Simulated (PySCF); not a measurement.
# C₅H₅Br: a tour of settings, part 2 of 2

PySCF 2.14.0. Atoms count from 0.

## Step 5: Shielding tensors: KT2/pcSseg-1

What the job is given:

```
{"job": {"kind": "nmr", "xc": "KT2", "basis": "pcSseg-1", "pop": true}, "charge": 0, "multiplicity": 1}
Br    -0.958444    -2.141931    -1.313821
C     -0.493987    -0.926348     0.166622
C     -1.103579     0.421019    -0.033818
C     -0.126493     1.331965    -0.099369
C      1.161776     0.669842     0.037146
C      0.971719    -0.645527     0.187022
H     -0.851126    -1.435134     1.063889
H     -2.163645     0.571315    -0.111736
H     -0.243838     2.391748    -0.232966
H      2.104865     1.184428     0.012370
H      1.708176    -1.418706     0.298698
```

With the program's defaults for keys left out, this is: GIAO KT2/pcSseg-1 NMR shielding, non-relativistic, gas phase.

Standard output:

```text
coarse grid: 45592 points
cycle   1  E = -2780.5548292121  dE = -4.036e-01  |g| = 6.239e-01  |ddm| = 3.210e+00
cycle   2  E = -2780.4933849759  dE =  6.144e-02  |g| = 6.524e-01  |ddm| = 1.011e+00
cycle   3  E = -2780.5902616484  dE = -9.688e-02  |g| = 2.368e-01  |ddm| = 9.349e-01
cycle   4  E = -2780.6024596858  dE = -1.220e-02  |g| = 1.280e-01  |ddm| = 3.876e-01
cycle   5  E = -2780.6068502208  dE = -4.391e-03  |g| = 2.617e-02  |ddm| = 1.281e-01
cycle   6  E = -2780.6070037559  dE = -1.535e-04  |g| = 1.316e-02  |ddm| = 4.061e-02
cycle   7  E = -2780.6070441791  dE = -4.042e-05  |g| = 1.867e-03  |ddm| = 1.342e-02
cycle   8  E = -2780.6070451426  dE = -9.636e-07  |g| = 7.387e-04  |ddm| = 3.293e-03
final grid: 95976 points
cycle   9  E = -2780.6070083701  dE =  7.726e-08  |g| = 9.515e-04  |ddm| = 1.980e-03
cycle  10  E = -2780.6070080242  dE =  3.459e-07  |g| = 1.474e-03  |ddm| = 2.237e-03
cycle  11  E = -2780.6070085296  dE = -5.055e-07  |g| = 3.056e-04  |ddm| = 1.585e-03
cycle  12  E = -2780.6070085488  dE = -1.920e-08  |g| = 4.632e-05  |ddm| = 3.276e-04
cycle  13  E = -2780.6070085494  dE = -5.543e-10  |g| = 9.461e-06  |ddm| = 4.673e-05
converged SCF energy = -2780.6070085494

GIAO shielding tensors (ppm)
atom      isotropic    diamagn.    paramagn.     s11        s22        s33       span
  0 Br    2176.258    3125.364    -949.106   1570.104   1827.416   3131.253   1561.149
  1 C      126.484     247.532    -121.048     99.248    137.592    142.614     43.366
  2 C       47.890     251.713    -203.823    -43.166     44.058    142.777    185.943
  3 C       57.251     250.995    -193.744    -34.826     61.441    145.137    179.963
  4 C       57.342     250.991    -193.649    -34.690     61.531    145.184    179.874
  5 C       47.814     251.722    -203.908    -43.318     44.060    142.701    186.019
  6 H       26.600      28.552      -1.952     21.017     24.142     34.642     13.624
  7 H       25.238      30.974      -5.736     22.870     24.413     28.431      5.561
  8 H       25.134      30.594      -5.460     23.780     23.909     27.713      3.933
  9 H       25.138      30.592      -5.455     23.780     23.914     27.719      3.940
 10 H       25.235      30.976      -5.740     22.868     24.400     28.438      5.570
```

It took 18 s on 1 thread of Arm Neoverse V2, shared host; peak memory 0.67 GiB.

Key values: σ C2 47.9, C3 57.3, C1 126.5, Br0 2176, H8 25.14, H7 25.24 ppm (means over like atoms).

## Step 6: Ultraviolet spectrum: X3LYP/3-21G

Settings changed since step 5:

```diff
@@ -1,2 +1,2 @@
-{"job": {"kind": "nmr", "xc": "KT2", "basis": "pcSseg-1", "pop": true}, "charge": 0, "multiplicity": 1}
+{"job": {"kind": "uv", "xc": "X3LYP", "basis": "3-21G", "nstates": 3, "ntriplets": 2, "tda": true, "scf": {"conv": 1e-06}}, "charge": 0, "multiplicity": 1}
 Br    -0.958444    -2.141931    -1.313821
```

With the program's defaults for keys left out, this is: TDA X3LYP/3-21G, vertical, gas phase, core orbitals frozen in the response.

Standard output:

```text
final grid: 95976 points
cycle   1  E = -2753.9998156366  dE = -1.818e+00  |g| = 3.109e-01  |ddm| = 3.623e+00
cycle   2  E = -2754.0065213189  dE = -6.706e-03  |g| = 2.836e-01  |ddm| = 8.659e-01
cycle   3  E = -2754.0275044413  dE = -2.098e-02  |g| = 5.516e-02  |ddm| = 4.087e-01
cycle   4  E = -2754.0281825913  dE = -6.782e-04  |g| = 2.193e-02  |ddm| = 9.411e-02
cycle   5  E = -2754.0282904880  dE = -1.079e-04  |g| = 9.553e-03  |ddm| = 3.528e-02
cycle   6  E = -2754.0283133099  dE = -2.282e-05  |g| = 1.569e-03  |ddm| = 1.047e-02
cycle   7  E = -2754.0283140712  dE = -7.613e-07  |g| = 3.189e-04  |ddm| = 3.130e-03
converged SCF energy = -2754.0283140712

Static polarisability (au): isotropic 53.288, principal 31.089 50.415 78.361

Singlet excitations
state   eV       nm        f      main configurations
  1   4.2104    294.5   0.01884   H->L 0.90
  2   4.8123    257.6   0.00290   H-1->L 0.99
  3   5.1302    241.7   0.01040   H-2->L 0.93

Triplet excitations (Tamm-Dancoff, eV): 2.6916 4.2961
```

Wall time 6.5 s (1 thread of Arm Neoverse V2, shared host).

The orbitals next to the gap, with their largest atomic shares:

```tsv
orbital	eV	atoms
HOMO−3	-8.61	C3 28 %, C4 28 %, Br0 17 %
HOMO−2	-7.49	Br0 80 %, C5 7 %, C2 7 %
HOMO−1	-7.24	Br0 93 %
HOMO	-6.19	C2 29 %, C5 29 %, C4 15 %
LUMO	-1.32	Br0 24 %, C5 18 %, C2 18 %
LUMO+1	1.46	C1 40 %, Br0 22 %, C2 11 %
LUMO+2	2.41	C4 34 %, C3 34 %, C5 16 %
```

With each of the 3 states as a Gaussian band of 0.4 eV half-width at 1/e, the curve within the window shown has maxima at 293 nm (ε 780), 244 nm (ε 500) L/(mol cm). Beyond the last state computed it falls off for lack of states. The curve at chosen wavelengths:

```
 nm  ε (L/mol/cm)
228           251
233           366
237           440
242           491
246           495
251           467
256           429
260           410
265           418
269           454
274           529
279           621
283           690
288           754
292           777
297           765
302           713
306           650
311           553
315           471
320           371
325           282
329           221
334           158
338           119
343            81
```

Leading natural transition orbitals of singlet state 1: the hole lies on Br0 28 %; C2, C5 about 20 % each; C3, C4 about 11 % each; the particle on Br0 35 %; C1 16 %; 4 C atoms about 10 % each.

Further results of this job:

```tsv
property	computed
dipole moment (D)	1.55
polarisability (Å³)	7.90
HOMO–LUMO gap (eV)	4.87
−ε(HOMO) (eV)	6.19
```

Orbitals, density, ELF and potential are computed afterwards from the orbital file.

Frontier orbitals at X3LYP/3-21G, with the share of their density that lies nearest to each atom:

```tsv
orbital	energy (eV)	lies on
HOMO	-6.19	C2, C5 about 25 % each; C3, C4 about 13 % each; Br0 13 %
LUMO	-1.32	Br0 26 %; C2, C5 about 15 % each; C1, C3, C4 about 11 % each
```

ELF in a plane through or near 9 of the atoms.

Values, 10 rows by 14 columns:
```
0.00 0.00 0.00 0.00 0.00 0.00 0.00 0.00 0.00 0.00 0.00 0.00 0.00 0.00
0.00 0.00 0.00 0.00 0.00 0.00 0.00 0.02 0.01 0.00 0.00 0.00 0.00 0.00
0.00 0.00 0.00 0.02 0.12 0.01 0.15 0.99 0.99 0.41 0.00 0.00 0.00 0.00
0.00 0.00 0.04 0.96 0.99 0.53 0.42 0.87 0.86 0.06 0.01 0.06 0.00 0.00
0.00 0.00 0.02 0.55 0.83 0.27 0.82 0.39 0.85 0.47 0.23 0.49 0.35 0.00
0.00 0.00 0.00 0.05 0.38 0.70 0.49 0.46 0.17 0.63 0.31 0.56 0.48 0.01
0.00 0.00 0.09 0.97 1.00 0.72 0.81 0.74 0.62 0.08 0.08 0.26 0.07 0.00
0.00 0.00 0.00 0.52 0.75 0.08 0.17 1.00 1.00 0.32 0.00 0.00 0.00 0.00
0.00 0.00 0.00 0.00 0.00 0.00 0.03 0.64 0.61 0.01 0.00 0.00 0.00 0.00
0.00 0.00 0.00 0.00 0.00 0.00 0.00 0.00 0.00 0.00 0.00 0.00 0.00 0.00
```
The map spans 10.0 Å across and 9.6 Å up, centred on the molecule. Atoms in the plane (x, y in Å): C1 (1.0, 0.0), C2 (0.1, 1.2), C3 (-1.1, 0.7), C4 (-1.1, -0.7), C5 (0.1, -1.2), H7 (0.5, 2.2), H8 (-2.0, 1.3), H9 (-2.0, -1.3), H10 (0.5, -2.2).

log10 of the density (e/Å³) in the same plane.

Values, 10 rows by 14 columns:
```
-4.0 -4.0 -4.0 -4.0 -4.0 -4.0 -4.0 -4.0 -4.0 -4.0 -4.0 -4.0 -4.0 -4.0
-4.0 -4.0 -4.0 -4.0 -4.0 -4.0 -3.3 -2.8 -2.9 -3.5 -4.0 -4.0 -4.0 -4.0
-4.0 -4.0 -3.9 -2.8 -2.3 -2.2 -1.6 -0.7 -0.9 -2.1 -3.3 -4.0 -4.0 -4.0
-4.0 -4.0 -2.7 -1.4 -0.4 -0.6 -0.4  0.2 -0.2 -1.4 -2.0 -2.3 -3.0 -4.0
-4.0 -4.0 -2.7 -1.3 -0.2  0.9  0.3  0.2  0.1 -0.4 -0.9 -1.2 -1.9 -3.1
-4.0 -4.0 -3.0 -1.6 -0.6  0.2  0.0 -0.1  0.4  0.0 -0.7 -1.0 -1.7 -2.9
-4.0 -4.0 -2.6 -1.1  0.1  0.1  0.1  1.4 -0.2 -1.1 -1.5 -1.8 -2.4 -3.6
-4.0 -4.0 -3.3 -2.1 -1.5 -1.5 -1.1 -0.1 -0.3 -1.6 -2.8 -3.4 -4.0 -4.0
-4.0 -4.0 -4.0 -4.0 -3.6 -3.4 -2.5 -1.9 -2.0 -2.8 -4.0 -4.0 -4.0 -4.0
-4.0 -4.0 -4.0 -4.0 -4.0 -4.0 -4.0 -4.0 -4.0 -4.0 -4.0 -4.0 -4.0 -4.0
```
The map spans 10.0 Å across and 9.6 Å up, centred on the molecule. Atoms in the plane (x, y in Å): C1 (1.0, 0.0), C2 (0.1, 1.2), C3 (-1.1, 0.7), C4 (-1.1, -0.7), C5 (0.1, -1.2), H7 (0.5, 2.2), H8 (-2.0, 1.3), H9 (-2.0, -1.3), H10 (0.5, -2.2).

On the surface of density 0.002 e/bohr³ the electrostatic potential runs from -0.85 V near Br0 to 1.06 V near H6.

## Step 7: Side by side: NMR shifts

Shifts (ppm), means over like atoms, with basis size and wall time:

```tsv
run	C2	C3	C1	H8	H7	H6	functions	time
mPW1PW91/pcSseg-1	147.9	139.2	60.7	6.65	6.59	4.88	151	14 s
KT2/pcSseg-1	137.7	128.3	59.1	6.49	6.39	5.02	151	18 s
```

## Step 8: Summary of results

This closing draws on all 2 parts.

| quantity | value |
| --- | --- |
| largest coupling of the table (BP86/6-311G**) | 1J(C,H) C2–H7, 152.1 Hz |
| 13C shifts against TMS (mPW1PW91/pcSseg-1, means over atoms taken as alike) | 147.9, 139.2, 60.7 ppm |
| 1H shifts against TMS (mPW1PW91/pcSseg-1, means over atoms taken as alike) | 6.65, 6.59, 4.88 ppm |
| shieldings of Br (mPW1PW91/pcSseg-1) | Br0 2218.5 ppm |
| lowest singlet (X3LYP/3-21G) | 4.21 eV (294 nm), f = 0.019 |
| lowest triplet | 2.69 eV |
| surface potential, least and greatest | -0.85 V and 1.06 V |
| range of the shift of C3 | 128.3 to 139.2 ppm |
| property runs in this session | 5, of which 1 failed and 0 gave unsound results |

Single values in the summary come from the first run of each kind that ended normally (BP86/6-311G**; mPW1PW91/pcSseg-1; X3LYP/3-21G), which need not be the best level. Of the pairs tabulated at BP86/6-311G**, C2–H7 (mean over like pairs) couples most strongly (152.1 Hz; Fermi contact 150.9 Hz). Couplings across rotatable bonds belong to this one conformer; where others are populated, the observed values are averages. C1 stands next to heavy halogen, whose spin-orbit shielding this run leaves out, so the computed shift lies too far downfield, most of all for carbon beside Br or I. At mPW1PW91/pcSseg-1: The largest span, 1465 ppm, is at Br0, where the paramagnetic term is -903 ppm. The first singlet state (HOMO→LUMO 0.90) lies at 4.21 eV and is weak. The lowest triplet lies 1.52 eV below the lowest singlet. At X3LYP/3-21G, counted by nearest atom on the grid, the HOMO lies on C2, C5 about 25 % each; C3, C4 about 13 % each, the LUMO on Br0 26 %; C2, C5 about 15 % each. Among the atoms with a shift in every run: Across the 2 runs the shift of C3 (with its like atoms) moves most, between 128.3 (KT2/pcSseg-1) and 139.2 ppm (mPW1PW91/pcSseg-1). Spin-orbit coupling is left out, which matters for shieldings and couplings at and beside the heavy atoms. Couplings from bases without tight functions are rough.
